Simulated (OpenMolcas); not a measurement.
**Sm³⁺ with 8 ligands (fluoride): CASSCF levels and susceptibility**

Which state of Sm³⁺ lies lowest among these ligands, how large is the field, and what χT follows?

Method: state-averaged CASSCF, spin-orbit coupling by RASSI with atomic mean-field integrals. Code: OpenMolcas 26.06.

## Step 1: What is computed

| Property | Result |
| --- | --- |
| Species | Sm³⁺ (samarium, Z = 62, 59 electrons) |
| Basis | ANO-RCC-VDZP [7s6p4d2f1g], 180 functions with the ligands |
| Scalar Hamiltonian | DKH2, point nucleus |
| Inactive shells | 1s 2s 2p 3s 3p 3d 4s 4p 4d 5s 5p of the metal, and all ligand shells |
| Active space | 5 electrons in 7 orbitals (4f) |
| Some configurations of this space | 4f⁵ |
| Orbitals | optimised for the highest spin of each parity, averaged over all roots |

Outer shells as boxes (Hund's rule):

4f5
```
4f [↑ ][↑ ][↑ ][↑ ][↑ ][  ][  ]
```

Sm³⁺ is taken with 8 ligands (fluoride) in square antiprism coordination (D4d) at 2.39 Å, a polar angle of 62.5° against the regular 57.3°. A charge of +0.625 e stands 3.2 Å behind each ligand. Ligand basis ANO-RCC-VDZP. The distances are assumed, not relaxed.

```xyz
9

Sm    0.0000    0.0000    0.0000
F     1.9578    0.8110    1.1052
F    -0.8110    1.9578    1.1052
F    -1.9578   -0.8110    1.1052
F     0.8110   -1.9578    1.1052
F     1.9578   -0.8110   -1.1052
F     0.8110    1.9578   -1.1052
F    -1.9578    0.8110   -1.1052
F    -0.8110   -1.9578   -1.1052
```

The work runs as a chain of OpenMolcas steps in one folder; each step below is one input file. Labels, J, g values, rates, χT and fits are worked out afterwards by a script from the matrices that RASSI stores.

## Step 2: GATEWAY and SEWARD: basis and integrals

Contents of a.inp:

```
&GATEWAY
Coord
9

Sm 0.0 0.0 0.0
F 1.957818 0.810955 1.105170
F -0.810955 1.957818 1.105170
F -1.957818 -0.810955 1.105170
F 0.810955 -1.957818 1.105170
F 1.957818 -0.810955 -1.105170
F 0.810955 1.957818 -1.105170
F -1.957818 0.810955 -1.105170
F -0.810955 -1.957818 -1.105170
Basis=Sm.ANO-RCC-VDZP,F.ANO-RCC-VDZP
Group=NoSym
NoMove
AngMom=0.0 0.0 0.0
AMFI
RICD
XField
8 Angstrom 0
4.579164 1.896752 2.584896 0.625000
-1.896752 4.579164 2.584896 0.625000
-4.579164 -1.896752 2.584896 0.625000
1.896752 -4.579164 2.584896 0.625000
4.579164 -1.896752 -2.584896 0.625000
1.896752 4.579164 -2.584896 0.625000
-4.579164 1.896752 -2.584896 0.625000
-1.896752 -4.579164 -2.584896 0.625000
&SEWARD
```

On the command line:

```bash
> OMP_NUM_THREADS=1 MOLCAS_MEM=2457 MOLCAS_PROJECT=a pymolcas a.inp > a.log
```

The program printed:

```text
Basis set label: SM.ANO-RCC...7S6P4D2F1G.

      Electronic valence basis set:
      ------------------
      Associated Effective Charge  62.000000 au
      Associated Actual Charge     62.000000 au
      Nuclear Model: Point charge

      Shell  nPrim  nBasis  Cartesian Spherical Contaminant
         s      25       7        X
         p      22       6        X
         d      15       4                 X
         f      11       2                 X
         g       4       1                 X
                  Relativistic Douglas-Kroll-Hess integrals:
                    - DKH order of Hamiltonian: 2
                    - DKH order of Properties : 0
                  Atomic mean-field integrals
```

## Step 3: CASSCF: sextets, 21 roots

Contents of a.inp:

```
&RASSCF
FileOrb=start.orb
Symmetry=1
Spin=6
nActEl=5 0 0
Inactive=67
Ras2=7
CIRoot=21 21 1
SDav=21
CIMx=300
Iter=150 100
PrWF=0.3
OrbListing=Nothing
MaxOrb=0
LevShft=1.0
>>> COPY $Project.JobIph JOB001
```

start.orb holds start orbitals that the driver prepared beforehand, or those of the step before.

The program printed, cut to the lines that bear on the results:

```text
[...]
      Number of active orbitals                  7
[...]
      Spin quantum number                      2.5
[...]
      Active orbitals                            7
[...]
      Number of CSFs                            21
      Number of root(s) required                21
[...]
      Convergence after 15 iterations
[...]
      Natural orbitals and occupation numbers for root  1
      sym 1:   0.500000   0.500000   1.000000   1.000000   1.000000   0.500000   0.500000
      Natural orbitals and occupation numbers for root  2
      sym 1:   0.500000   0.500000   1.000000   1.000000   1.000000   0.500000   0.500000
      Natural orbitals and occupation numbers for root  3
      sym 1:   0.500000   1.000000   0.500000   1.000000   0.500000   1.000000   0.500000
::    RASSCF root number  1 Total energy: -11216.57139291
::    RASSCF root number  2 Total energy: -11216.57139291
::    RASSCF root number  3 Total energy: -11216.56843857
[...]
::    RASSCF root number 18 Total energy: -11216.53687326
::    RASSCF root number 19 Total energy: -11216.42900991
::    RASSCF root number 20 Total energy: -11216.42479411
::    RASSCF root number 21 Total energy: -11216.42479411
```

## Step 4: CASSCF: quartets, 162 roots

Contents of a.inp:

```
&RASSCF
FileOrb=start.orb
Symmetry=1
Spin=4
nActEl=5 0 0
Inactive=67
Ras2=7
CIRoot=162 162 1
SDav=224
CIMx=300
Iter=150 100
PrWF=0.3
OrbListing=Nothing
MaxOrb=0
CIOnly
LevShft=1.0
>>> COPY $Project.JobIph JOB002
```

On the command line:

```bash
> OMP_NUM_THREADS=1 MOLCAS_MEM=2457 MOLCAS_PROJECT=a pymolcas a.inp > a.log
```

The program printed, cut to the lines that bear on the results:

```text
[...]
      Number of active orbitals                  7
[...]
      Spin quantum number                      1.5
[...]
      Active orbitals                            7
[...]
      Number of CSFs                           224
      Number of root(s) required               162
[...]
      Natural orbitals and occupation numbers for root  1
      sym 1:   0.636412   0.507669   0.937447   0.837284   0.937447   0.507329   0.636412
      Natural orbitals and occupation numbers for root  2
      sym 1:   0.636412   0.507329   0.937447   0.837284   0.937447   0.507669   0.636412
      Natural orbitals and occupation numbers for root  3
      sym 1:   0.588076   0.588073   0.621066   0.837420   0.834230   0.765568   0.765567
::    RASSCF root number  1 Total energy: -11216.46886223
::    RASSCF root number  2 Total energy: -11216.46886223
::    RASSCF root number  3 Total energy: -11216.46762013
[...]
::    RASSCF root number 27 Total energy: -11216.46557213
::    RASSCF root number 28 Total energy: -11216.46553308
::    RASSCF root number 29 Total energy: -11216.46551915
::    RASSCF root number 30 Total energy: -11216.46506721
```

CIOnly: the orbitals of an earlier block are kept, and only the CI is solved.

## Step 5: Reference wave functions, doublets, 162 roots

Contents of a.inp:

```
&RASSCF
FileOrb=start.orb
Symmetry=1
Spin=2
nActEl=5 0 0
Inactive=67
Ras2=7
CIRoot=162 162 1
SDav=490
CIMx=300
Iter=150 100
PrWF=0.3
OrbListing=Nothing
MaxOrb=0
CIOnly
LevShft=1.0
>>> COPY $Project.JobIph JOB003
```

On the command line:

```bash
> OMP_NUM_THREADS=1 MOLCAS_MEM=2457 MOLCAS_PROJECT=a pymolcas a.inp > a.log
```

The program printed, cut to the lines that bear on the results:

```text
[...]
      Number of active orbitals                  7
[...]
      Spin quantum number                      0.5
[...]
      Active orbitals                            7
[...]
      Number of CSFs                           490
      Number of root(s) required               162
[...]
      Natural orbitals and occupation numbers for root  1
      sym 1:   0.787279   0.489915   0.919809   0.605994   0.919809   0.489915   0.787279
      Natural orbitals and occupation numbers for root  2
      sym 1:   0.688722   0.434045   0.991143   0.724334   0.917380   0.523573   0.720804
      Natural orbitals and occupation numbers for root  3
      sym 1:   0.917380   0.720804   0.688722   0.724334   0.991143   0.434045   0.523573
::    RASSCF root number  1 Total energy: -11216.41694904
::    RASSCF root number  2 Total energy: -11216.41679510
::    RASSCF root number  3 Total energy: -11216.41679510
[...]
::    RASSCF root number 27 Total energy: -11216.40877994
::    RASSCF root number 28 Total energy: -11216.40877994
::    RASSCF root number 29 Total energy: -11216.40867312
::    RASSCF root number 30 Total energy: -11216.40867312
```

CIOnly: the orbitals of an earlier block are kept, and only the CI is solved.

## Step 6: RASSI: spin-orbit coupling between the states

Contents of a.inp:

```
&RASSI
NrOfJobIphs=3 21 108 41
1 2 3 4 5 6 7 8 9 10 11 12 13 14 15 16 17 18 19 20 21
1 2 3 4 5 6 7 8 9 10 11 12 13 14 15 16 17 18 19 20 21 22 23 24 25 26 27
28 29 30 31 32 33 34 35 36 37 38 39 40 41 42 43 44 45 46 47 48 49 50 51
52 53 54 55 56 57 58 59 60 61 62 63 64 65 66 67 68 69 70 71 72 73 74 75
76 77 78 79 80 81 82 83 84 85 86 87 88 89 90 91 92 93 94 95 96 97 98 99
100 101 102 103 104 105 106 107 108
1 2 3 4 5 6 7 8 9 10 11 12 13 14 15 16 17 18 19 20 21 22 23 24 25 26 27
28 29 30 31 32 33 34 35 36 37 38 39 40 41
IphNames
JOB001
JOB002
JOB003
EJob
SpinOrbit
DIPRint=1.0
SOCoupling=1000.0
Subsets=2
Property=9
'ANGMOM' 1 'ANGMOM' 2 'ANGMOM' 3 'MLTPL  1' 1 'MLTPL  1' 2 'MLTPL  1' 3
'AMFI' 1 'AMFI' 2 'AMFI' 3
SOProperty=3
'ANGMOM' 1 'ANGMOM' 2 'ANGMOM' 3
```

The program printed, cut to the lines that bear on the results:

```text
SPIN-FREE ENERGIES:
  (Shifted by EMIN (a.u.) =     -11216.5713929078)
 SF State       Relative EMIN(au)   Rel lowest level(eV)    D:o, cm**(-1)
     1             0.0000000000        0.0000000000              0.0000
     2             0.0000000000        0.0000000000              0.0000
     3             0.0029543342        0.0803915289            648.4014
     4             0.0029558092        0.0804316655            648.7251
     5             0.0031460857        0.0856093545            690.4860
     6             0.0031460857        0.0856093545            690.4860
     7             0.0036149182        0.0983669354            793.3828
     8             0.0036149192        0.0983669623            793.3831
     9             0.0043039141        0.1171154679            944.6000
    10             0.0043039141        0.1171154679            944.6000
[...]
Eigenvalues of complex Hamiltonian:
   -----------------------------------
  (Shifted by EMIN (a.u.) =     -11216.5713929078)
 SO State       Relative EMIN(au)   Rel lowest level(eV)    D:o, cm**(-1)
     1            -0.0195145489        0.0000000000              0.0000
     2            -0.0195145489        0.0000000000              0.0000
     3            -0.0171511610        0.0643110593            518.7037
     4            -0.0171511610        0.0643110593            518.7037
     5            -0.0165125257        0.0816892131            658.8679
     6            -0.0165125257        0.0816892131            658.8679
     7            -0.0142136110        0.1442458688           1163.4214
     8            -0.0142136110        0.1442458688           1163.4214
     9            -0.0129200389        0.1794457584           1447.3276
    10            -0.0129200389        0.1794457584           1447.3276
    11            -0.0118882001        0.2075235230           1673.7901
[...]
```

Time for these steps: 3.9 min (1 thread of Arm Neoverse V1, shared host).

States without spin-orbit coupling:

```csv
state,degeneracy,E (cm-1),free-ion L (%)
sextet,2,0,H (100)
sextet,2,649,H (100)
sextet,2,690,H (100)
sextet,2,793,H (100)
sextet,2,945,H (100)
sextet,1,997,H (99)
sextet,2,7174,F (100)
sextet,1,7249,F (99)
sextet,2,7379,F (100)
sextet,2,7576,F (100)
quartet,2,22503,I (97)
quartet,2,22775,I (97)
quartet,2,22816,M (62)
quartet,1,22829,M (84)
quartet,2,22864,M (45)
quartet,1,22926,I (97)
quartet,1,22928,I (96)
quartet,2,22984,I (61)
quartet,1,23002,I (99)
quartet,2,23038,F (64)
quartet,2,23041,I (66)
quartet,2,23105,I (51)
quartet,1,23154,F (84)
quartet,2,23186,M (68)
```

With spin-orbit coupling:

```csv
E (cm-1),Degeneracy,2S+1,J,abs mJ (%),g
0.0,2,6,2.58,5/2 (100),0.00 0.00 0.67
518.7,2,6,2.52,3/2 (100),0.00 0.00 0.40
658.9,2,6,2.52,1/2 (100),0.13 1.03 1.03
1163,2,6,3.57,7/2 (100),0.00 0.00 5.01
1447,2,6,3.48,5/2 (100),0.00 0.00 4.19
1674,2,6,3.50,1/2 (100),1.10 3.54 3.54
1687,2,6,3.51,3/2 (100),0.00 0.00 2.48
2456,2,6,4.55,9/2 (100),0.01 0.01 8.98
2657,2,6,4.48,7/2 (100),0.00 0.00 7.63
2890,2,6,4.49,5/2 (100),0.00 0.00 5.53
2954,2,6,4.50,1/2 (100),1.11 5.45 5.45
2961,2,6,4.50,3/2 (100),0.00 0.00 3.33
3843,2,6,5.55,11/2 (100),0.00 0.00 12.71
4044,2,6,5.48,9/2 (100),0.00 0.00 11.00
4264,2,6,5.49,7/2 (100),0.01 0.01 8.61
4371,2,6,5.50,5/2 (100),0.00 0.00 6.15
4400,2,6,5.50,1/2 (100),1.20 7.28 7.28
4407,2,6,5.50,3/2 (100),0.00 0.00 3.67
5277,2,6,6.53,13/2 (100),0.00 0.00 16.31
5556,2,6,6.48,11/2 (100),0.00 0.00 14.33
5747,2,6,6.49,9/2 (100),0.01 0.01 11.74
5870,2,6,6.50,7/2 (100),0.01 0.01 9.11
5929,2,6,6.50,5/2 (100),0.00 0.00 6.49
5956,2,6,6.50,3/2 (100),0.00 0.00 3.91
```

The table of states holds 24 of 102 computed; the rest, higher up, is left out. Principal g values are given for doublets only; a zero marks a field direction without first-order Zeeman splitting.

Powder χT (cm³ K/mol): 0.02 at 2 K, 0.02 at 5 K, 0.02 at 10 K, 0.03 at 20 K, 0.06 at 50 K, 0.11 at 100 K, 0.16 at 150 K, 0.20 at 200 K, 0.25 at 250 K, 0.30 at 300 K.

The orbitals of the open shell are 100 to 100 % metal; the Mulliken charge of the metal is +2.50 e.

Stevens parameters of the J = 5/2 multiplet, 659 cm⁻¹ wide (cm⁻¹): B20 = -3.755e+01, B40 = -2.838e-01.

## Step 7: What came out

| quantity | value |
| --- | --- |
| method | CASSCF |
| spin-free ground state | sextet, 2-fold in its orbital part |
| first state of the same spin within the active space | sextet at 649 cm⁻¹ |
| lowest level | 2-fold, g = 0.00, 0.00, 0.67 |
| next level | 518.7 cm⁻¹ |
| χT at 300 K | 0.30 cm³ K/mol |
| effective moment at 300 K | 1.54 μB |

What this shows: The spin-free ground state (sextet) comes to 100 % from free-ion H terms and keeps the highest spin of the shell. The quartets, doublets rest on orbitals optimised for another spin in at least one step, which raises them against the optimised states. Not all states of the active space went into the spin-orbit step. High states of lower spin are left out of the spin-orbit mixing, and CASSCF puts spin-flip levels too high. 
